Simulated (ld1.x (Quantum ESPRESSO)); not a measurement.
**Pseudopotential generation for potassium: ultrasoft, PBE**

Aim: build the potential from the settings below, then test how well it stands in for the atom: other configurations, scattering, ghost states and the plane-wave cutoff that it needs.

The numbers are computed with ld1.x (Quantum ESPRESSO) 7.5 (PBE, scalar-relativistic, spin-unpolarised reference atom).

### 1 Starting point

Typed settings, in words:

```json
{
 "element": "potassium (K, Z = 19)",
 "type": "ultrasoft",
 "frozen core": "[Ne]",
 "valence charge": "9",
 "reference configuration": "3s2 3p6 4s1 4p0",
 "partial waves": "3s (bound): rcut 1.70, rcutus 2.35 bohr; 4s (bound): rcut 1.70, rcutus 2.35 bohr; 3p (bound): rcut 2.00, rcutus 2.40 bohr; 4p (bound, empty): rcut 2.00, rcutus 2.40 bohr; 3d channel at 0.1 Ry: rcut 2.10, rcutus 2.45 bohr",
 "local potential": "all-electron potential smoothed inside 2.15 bohr (lloc = -2)",
 "core correction": "Bessel-smoothed model core inside 2.08 bohr",
 "augmentation charge": "PSQ, radius 1.90 bohr"
}
```

The nodes and maxima of the atom's own shells, from an earlier all-electron run, set the scale for the radii.

All-electron outer shells of the reference configuration (PBE, scalar-relativistic, ld1.x):

```csv
shell,level (eV),outermost node (bohr),outermost maximum (bohr)
2s,-353.41,0.11,0.32
2p,-280.12,–,0.26
3s,-35.34,0.48,1.08
3p,-18.81,0.45,1.15
4s,-2.32,1.59,4.18
4p,-0.80,1.88,5.71
```

### 2 The generation run

Input file K.in:

```
 &input
   title='K', zed=19., rel=1, dft='PBE', iswitch=3,
   config='[Ar] 3d-2 4s1 4p0',
   nld=3, rlderiv=2.65, eminld=-5.0, emaxld=5.0, deld=0.02
 /
 &inputp
   pseudotype=3, tm=.true., lloc=-2, rcloc=2.15,
   nlcc=.true., new_core_ps=.true., rcore=2.08,
   which_augfun='PSQ', rmatch_augfun=1.90,
   file_pseudopw='K.UPF', file_wfcaegen='ae.wfc', file_wfcncgen='nc.wfc', file_beta='beta', file_chi='chi', file_wfcusgen='us.wfc'
 /
5
3S  1  0   2.00   0.00  1.70  2.35  0.0
4S  2  0   1.00   0.00  1.70  2.35  0.0
3P  2  1   6.00   0.00  2.00  2.40  0.0
4P  3  1   0.00   0.00  2.00  2.40  0.0
3D  3  2  -2.00   0.10  2.10  2.45  0.0
 &test
   configts(1)='3s2 3p6 4s1 4p0'
 /
```

Command:

```sh
$ ld1.x < K.in > K.out
```

Output in K.out (without the banner and most projector matrices):

```text
     Program LD1 v.7.5

     !!!!!!!!!!!!!!!!!!! WARNING !!!!!!!!!!!!!!!!!!!!!!!
     Message from routine ld1_readin:
     US requires at least two energies per channel 3D
     !!!!!!!!!!!!!!!!!!!!!!!!!!!!!!!!!!!!!!!!!!!!!!!!!!!
     --------------------------- All-electron run ----------------------------

     K
     scalar relativistic calculation

     atomic number is 19.00
     dft =PBE   lsd =0 sic =0 latt =0  beta=0.20 tr2=1.0E-14
     Exchange-correlation= PBE
                           (   1   4   3   4   0   0   0)
     mesh =1165 r(mesh) = 100.03909 a.u. xmin = -7.00 dx = 0.01250
     1 Ry =  13.60569312 eV, c = 137.03599908

     n l     nl                  e(Ry)          e(Ha)          e(eV)
     1 0     1S 1( 2.00)      -258.8808      -129.4404     -3522.2524
     2 0     2S 1( 2.00)       -25.9748       -12.9874      -353.4056
     2 1     2P 1( 6.00)       -20.5884       -10.2942      -280.1191
     3 0     3S 1( 2.00)        -2.5976        -1.2988       -35.3428
     3 1     3P 1( 6.00)        -1.3828        -0.6914       -18.8133
     4 0     4S 1( 1.00)        -0.1704        -0.0852        -2.3190
     4 1     4P 1( 0.00)        -0.0591        -0.0296        -0.8045

     final scf error:  5.6E-15 reached in  24 iterations

     Etot =   -1204.175386 Ry,    -602.087693 Ha,  -16383.640768 eV

     Ekin =    1211.394882 Ry,     605.697441 Ha,   16481.867017 eV
     Encl =   -2865.721864 Ry,   -1432.860932 Ha,  -38990.132255 eV
     Eh   =     516.863059 Ry,     258.431529 Ha,    7032.280166 eV
     Exc  =     -66.711463 Ry,     -33.355732 Ha,    -907.655696 eV

     normalization and overlap integrals

     s(1S/1S) =  1.000000  <r> =   0.0811  <r2> =    0.0088  r(max) =   0.0533
     s(2S/2S) =  1.000000  <r> =   0.3876  <r2> =    0.1781  r(max) =   0.3184
     s(2P/2P) =  1.000000  <r> =   0.3506  <r2> =    0.1524  r(max) =   0.2640
     s(3S/3S) =  1.000000  <r> =   1.2687  <r2> =    1.8646  r(max) =   1.0839
     s(3P/3P) =  1.000000  <r> =   1.4349  <r2> =    2.4503  r(max) =   1.1538
     s(4S/4S) =  1.000000  <r> =   5.0068  <r2> =   29.0044  r(max) =   4.1810
     s(4P/4P) =  1.000000  <r> =   7.1301  <r2> =   59.2675  r(max) =   5.7148

     ------------------------ End of All-electron run ------------------------

     --------------------- Generating US pseudopotential ---------------------

      Generating local potential from pseudized AE potential:
      Matching radius rcloc =   2.1500
      Enforcing V''(0)=0 (lloc=-2)

      Local pseudo, rcloc= 2.129 Estimated cut-off energy=     7.11 Ry

      Computing core charge for nlcc:

       r > 2.10 : true rho core
      Core charge pseudized with two Bessel functions
      Integrated core pseudo-charge :   0.00
      Wfc-us  3S rcutus= 2.353  Estimated cut-off energy=     9.97 Ry
      Wfc-us  4S rcutus= 2.353  Estimated cut-off energy=    20.61 Ry
      Wfc-us  3P rcutus= 2.412  Estimated cut-off energy=    14.43 Ry
      Wfc-us  4P rcutus= 2.412  Estimated cut-off energy=    27.00 Ry
      Wfc-us  3D rcutus= 2.473  Estimated cut-off energy=    18.11 Ry

     Q pseudized with Bessel functions
     Expected ecutrho=     133.3408 due to l1=  1   l2=  1

     ------------------- End of pseudopotential generation -------------------

     [... the all-electron block is printed once more ...]


     Computing logarithmic derivative in   2.64939
     Computing logarithmic derivative in   2.64939
     Computing the partial wave expansion
     R is outside the sphere for l=    0 j= 0.00
     R is outside the sphere for l=    0 j= 0.00
     R is outside the sphere for l=    1 j= 0.00
     R is outside the sphere for l=    1 j= 0.00
     R is outside the sphere for l=    2 j= 0.00

     ---------------------- Testing the pseudopotential ----------------------

     K
     scalar relativistic calculation

     atomic number is 19.00   valence charge is  9.00
     dft =PBE   lsd =0 sic =0 latt =0  beta=0.20 tr2=1.0E-14
     mesh =1165 r(mesh) = 100.03909 xmin = -7.00 dx = 0.01250

     n l     nl             e AE (Ry)        e PS (Ry)    De AE-PS (Ry)
     1 0     3S   1( 2.00)       -2.59765       -2.59764       -0.00001
     2 1     3P   1( 6.00)       -1.38276       -1.38275       -0.00001
     2 0     4S   1( 1.00)       -0.17044       -0.17044       -0.00000
     3 1     4P   1( 0.00)       -0.05913       -0.05913       -0.00000

     eps = 3.3E-15  iter =  4

     Etot =   -1204.175386 Ry,    -602.087693 Ha,  -16383.640768 eV
     Etotps =   -56.962171 Ry,     -28.481086 Ha,    -775.009824 eV

     Ekin =      12.173550 Ry,       6.086775 Ha,     165.629585 eV
     Encl =    -101.510243 Ry,     -50.755121 Ha,   -1381.117209 eV
     Ehrt =      45.820415 Ry,      22.910208 Ha,     623.418508 eV
     Ecxc =      -8.478860 Ry,      -4.239430 Ha,    -115.360764 eV
     (Ecc =      -0.000118 Ry,      -0.000059 Ha,      -0.001609 eV)
     Epseu=      -4.967034 Ry,      -2.483517 Ha,     -67.579944 eV

     ---------------------- End of pseudopotential test ----------------------
```

Run time: 0.91 s. Hardware: 1 thread of Neoverse-V2, shared host. (Generation and the later configuration tests together.)

All-electron and pseudo partial waves u(r) = r·R(r), from the program's wave files:

| r (bohr) | 4s AE | 4s PS |
| --- | --- | --- |
| 0.123 | -0.0212 | 0.1285 |
| 0.245 | -0.1107 | 0.2460 |
| 0.368 | -0.0731 | 0.3456 |
| 0.490 | 0.0152 | 0.4188 |
| 0.613 | 0.1008 | 0.4625 |
| 0.735 | 0.1602 | 0.4748 |
| 0.858 | 0.1899 | 0.4573 |
| 0.980 | 0.1924 | 0.4146 |
| 1.103 | 0.1736 | 0.3517 |
| 1.225 | 0.1400 | 0.2764 |
| 1.348 | 0.0964 | 0.1945 |
| 1.470 | 0.0479 | 0.1131 |
| 1.593 | -0.0032 | 0.0358 |
| 1.715 | -0.0539 | -0.0335 |
| 1.838 | -0.1034 | -0.0948 |
| 1.960 | -0.1499 | -0.1473 |
| 2.083 | -0.1936 | -0.1933 |
| 2.205 | -0.2336 | -0.2336 |
| 2.328 | -0.2702 | -0.2702 |
| 2.450 | -0.3030 | -0.3030 |
| 2.573 | -0.3325 | -0.3325 |
| 2.695 | -0.3585 | -0.3585 |
| 2.818 | -0.3815 | -0.3815 |
| 2.940 | -0.4012 | -0.4012 |
| 3.063 | -0.4184 | -0.4184 |
| 3.185 | -0.4328 | -0.4328 |

### 3 Transferability test

Input file K.test.in:

```
 &input
   title='K', zed=19., rel=1, dft='PBE', iswitch=2,
   config='[Ar] 3d-2 4s1 4p0'
 /
 &test
   file_pseudo='K.UPF', nconf=6,
   configts(1)='3s2 3p6 4s1 4p0',
   configts(2)='3s2 3p6 4s0 4p0',
   configts(3)='3s2 3p6 4s0.5 4p0',
   configts(4)='3s2 3p6 4s0 4p1',
   configts(5)='3s2 3p5 4s1 4p0',
   configts(6)='3s1 3p6 4s1 4p0'
 /
```

Command:

```sh
$ ld1.x < K.test.in > K.test.out
```

K.test.out, the pseudopotential blocks:

```text
     ---------------------- Testing the pseudopotential ----------------------

     K
     scalar relativistic calculation

     atomic number is 19.00   valence charge is  9.00
     dft =PBE   lsd =0 sic =0 latt =0  beta=0.20 tr2=1.0E-14
     mesh =1165 r(mesh) = 100.03909 xmin = -7.00 dx = 0.01250

     n l     nl             e AE (Ry)        e PS (Ry)    De AE-PS (Ry)
     1 0     3S   1( 2.00)       -2.59765       -2.59764       -0.00001
     2 1     3P   1( 6.00)       -1.38276       -1.38275       -0.00001
     2 0     4S   1( 1.00)       -0.17044       -0.17044       -0.00000
     3 1     4P   1( 0.00)       -0.05913       -0.05913       -0.00000

     eps = 3.3E-15  iter =  4

     Etot =   -1204.175386 Ry,    -602.087693 Ha,  -16383.640768 eV
     Etotps =   -56.962171 Ry,     -28.481086 Ha,    -775.009824 eV

     Ekin =      12.173550 Ry,       6.086775 Ha,     165.629585 eV
     Encl =    -101.510243 Ry,     -50.755121 Ha,   -1381.117209 eV
     Ehrt =      45.820415 Ry,      22.910208 Ha,     623.418508 eV
     Ecxc =      -8.478860 Ry,      -4.239430 Ha,    -115.360764 eV
     (Ecc =      -0.000118 Ry,      -0.000059 Ha,      -0.001609 eV)
     Epseu=      -4.967034 Ry,      -2.483517 Ha,     -67.579944 eV

     ---------------------- End of pseudopotential test ----------------------

     ---------------------- Testing the pseudopotential ----------------------

     K
     scalar relativistic calculation

     atomic number is 19.00   valence charge is  9.00
     dft =PBE   lsd =0 sic =0 latt =0  beta=0.20 tr2=1.0E-14
     mesh =1165 r(mesh) = 100.03909 xmin = -7.00 dx = 0.01250

     n l     nl             e AE (Ry)        e PS (Ry)    De AE-PS (Ry)
     1 0     3S   1( 2.00)       -3.04669       -3.04678        0.00010
     2 1     3P   1( 6.00)       -1.82895       -1.82889       -0.00006
     2 0     4S   1( 0.00)       -0.45678       -0.45683        0.00005
     3 1     4P   1( 0.00)       -0.27572       -0.27600        0.00028

     eps = 1.4E-16  iter =  7

     Etot =   -1203.858303 Ry,    -601.929152 Ha,  -16379.326636 eV
     Etotps =   -56.645073 Ry,     -28.322537 Ha,    -770.695486 eV
     dEtot_ae =       0.317083 Ry
     dEtot_ps =       0.317098 Ry,   Delta E=      -0.000015 Ry

     Ekin =      11.506926 Ry,       5.753463 Ha,     156.559710 eV
     Encl =     -97.455734 Ry,     -48.727867 Ha,   -1325.952804 eV
     Ehrt =      42.041083 Ry,      21.020542 Ha,     571.998080 eV
     Ecxc =      -8.269050 Ry,      -4.134525 Ha,    -112.506159 eV
     (Ecc =      -0.000118 Ry,      -0.000059 Ha,      -0.001609 eV)
     Epseu=      -4.468300 Ry,      -2.234150 Ha,     -60.794313 eV

     ---------------------- End of pseudopotential test ----------------------

     ---------------------- Testing the pseudopotential ----------------------

     K
     scalar relativistic calculation

     atomic number is 19.00   valence charge is  9.00
     dft =PBE   lsd =0 sic =0 latt =0  beta=0.20 tr2=1.0E-14
     mesh =1165 r(mesh) = 100.03909 xmin = -7.00 dx = 0.01250

     n l     nl             e AE (Ry)        e PS (Ry)    De AE-PS (Ry)
     1 0     3S   1( 2.00)       -2.80496       -2.80497        0.00000
     2 1     3P   1( 6.00)       -1.58916       -1.58911       -0.00005
     2 0     4S   1( 0.50)       -0.31483       -0.31484        0.00000
     3 1     4P   1( 0.00)       -0.17550       -0.17551        0.00001

     eps = 2.5E-15  iter =  7

     Etot =   -1204.054743 Ry,    -602.027371 Ha,  -16381.999332 eV
     Etotps =   -56.841526 Ry,     -28.420763 Ha,    -773.368360 eV
     dEtot_ae =       0.120643 Ry
     dEtot_ps =       0.120645 Ry,   Delta E=      -0.000002 Ry

     Ekin =      11.953835 Ry,       5.976918 Ha,     162.640215 eV
     Encl =     -99.640665 Ry,     -49.820332 Ha,   -1355.680308 eV
     Ehrt =      44.029778 Ry,      22.014889 Ha,     599.055654 eV
     Ecxc =      -8.375713 Ry,      -4.187856 Ha,    -113.957377 eV
     (Ecc =      -0.000118 Ry,      -0.000059 Ha,      -0.001609 eV)
     Epseu=      -4.808762 Ry,      -2.404381 Ha,     -65.426545 eV

     ---------------------- End of pseudopotential test ----------------------
```

3 tests gave no usable energy difference (3s2 3p6 4s0 4p1; 3s2 3p5 4s1 4p0; 3s1 3p6 4s1 4p0); the test run stopped with "negative rho".

The tests as a table, with energies relative to 3s2 3p6 4s1 4p0.

| valence configuration | charge | ΔE all-electron (eV) | error AE − PS (meV) |
| --- | --- | --- | --- |
| 3s2 3p6 4s0 4p0 | +1 | 4.314 | -0.2 |
| 3s2 3p6 4s0.5 4p0 | +0.5 | 1.641 | 0.0 |

### 4 Logarithmic derivatives

Taken from the files of the generation run. The phase is arctan(r·u′/u) with u = r·R, unwrapped, with energies in Ry. A pole is an energy at which the radial function vanishes at the test radius. The pseudo phase is shifted by a multiple of π to meet the all-electron one at the reference energy. Levels narrower than the energy grid can be missing from the poles. The last column is the largest difference on the grid between −1 and +1 Ry.

| channel | radius (bohr) | reference (Ry) | poles AE | poles PS | window around the reference with phases within 0.05 rad (Ry) | largest difference near zero (rad) |
| --- | --- | --- | --- | --- | --- | --- |
| s | 2.65 | -0.17 | -2.48, 3.73 | -2.48, 3.57 | the whole range | 0.008 |
| p | 2.65 | -0.06 | -1.16, 4.57 | -1.16, 4.40 | the whole range | 0.003 |
| d | 2.65 | 0.10 | 0.86 | 0.97 | below 1.0 | 0.049 |

Phases (rad) along the scan:

| E (Ry) | d AE | d PS | p AE | p PS |
| --- | --- | --- | --- | --- |
| -5.00 | 1.404 | 1.405 | 1.391 | 1.390 |
| -4.48 | 1.395 | 1.397 | 1.378 | 1.378 |
| -3.96 | 1.384 | 1.386 | 1.362 | 1.362 |
| -3.44 | 1.371 | 1.373 | 1.341 | 1.341 |
| -2.92 | 1.354 | 1.357 | 1.310 | 1.310 |
| -2.40 | 1.333 | 1.336 | 1.253 | 1.253 |
| -1.88 | 1.302 | 1.307 | 1.075 | 1.075 |
| -1.36 | 1.256 | 1.262 | -1.280 | -1.280 |
| -0.84 | 1.171 | 1.179 | -1.713 | -1.713 |
| -0.32 | 0.940 | 0.950 | -1.828 | -1.828 |
| 0.20 | -0.487 | -0.482 | -1.943 | -1.943 |
| 0.72 | -1.493 | -1.456 | -2.141 | -2.142 |
| 1.24 | -1.710 | -1.645 | -2.653 | -2.662 |
| 1.76 | -1.878 | -1.747 | -3.725 | -3.748 |
| 2.28 | -2.180 | -1.842 | -4.283 | -4.298 |
| 2.80 | -3.174 | -1.972 | -4.487 | -4.498 |
| 3.32 | -4.174 | -2.212 | -4.588 | -4.599 |
| 3.84 | -4.460 | -2.793 | -4.651 | -4.662 |
| 4.36 | -4.579 | -3.724 | -4.697 | -4.709 |
| 4.88 | -4.648 | -4.204 | -4.734 | -4.750 |

### 5 Plane-wave convergence, by spherical Bessel functions

This step uses the generator's waves and projectors in a separate script. Basis: spherical Bessel functions vanishing at 20 bohr, q² up to the cutoff; potential fixed at the reference.

All-electron valence levels (Ry): 3s -2.5976, 4s -0.1704, 3p -1.3828, 4p -0.0591. The lowest levels of each channel (Ry) by cutoff; the last column sums, over occupied levels, occupation times the distance from the level at 400 Ry. A positive value at high cutoff is not a bound level.

| cutoff (Ry) | s #1 | s #2 | p #1 | p #2 | d #1 | f #1 | Σ f·Δε (mRy) |
| --- | --- | --- | --- | --- | --- | --- | --- |
| 8 | -2.5948 | -0.1560 | -1.3627 | -0.0511 | 0.0151 | 0.0843 | 140.7 |
| 10 | -2.5972 | -0.1607 | -1.3764 | -0.0525 | 0.0138 | 0.0843 | 49.6 |
| 12 | -2.5974 | -0.1654 | -1.3812 | -0.0537 | 0.0130 | 0.0843 | 15.5 |
| 15 | -2.5974 | -0.1688 | -1.3825 | -0.0561 | 0.0127 | 0.0843 | 3.8 |
| 21 | -2.5976 | -0.1704 | -1.3827 | -0.0586 | 0.0126 | 0.0843 | 1.1 |
| 25 | -2.5977 | -0.1704 | -1.3828 | -0.0587 | 0.0126 | 0.0843 | 0.3 |
| 30 | -2.5977 | -0.1705 | -1.3828 | -0.0588 | 0.0126 | 0.0843 | 0.2 |
| 35 | -2.5977 | -0.1705 | -1.3828 | -0.0588 | 0.0126 | 0.0843 | 0.1 |
| 400 | -2.5977 | -0.1705 | -1.3828 | -0.0588 | 0.0126 | 0.0843 | 0.0 |

The sum stays within 10 mRy from 15 Ry and within 1 mRy from 25 Ry. The sum leaves out empty levels, which can need more. Ghost test: no level below the all-electron spectrum of its channel (s, p, d, f tested).

### 6 Summary of results

| quantity | value |
| --- | --- |
| cutoffs for 10 and 1 mRy, occupied levels | 15 Ry and 25 Ry |
| bound ghosts | none found |
| largest test error (AE − PS) | -0.2 meV, for 3s2 3p6 4s0 4p0 (3 tests unsolved) |
| largest phase difference near zero energy, channels read | 0.049 rad |
| lowest eigenvalue of the overlap (Bessel basis) | 0.087 (s) |
| density cutoff estimated by the generator | 133 Ry |

The worst unpolarised test, 3s2 3p6 4s0 4p0, is off by 0.2 meV on 4.3 eV; by total energies transferability rates as very good where solved. The test run broke off, so later configurations gave nothing; the verdict rests on few tests. The potential is soft on the atom at that tolerance: the looser tolerance needs 15 Ry. It is free of bound ghosts as far as tested. Near zero energy the largest phase difference among the channels read is 0.05 rad, in the d channel.
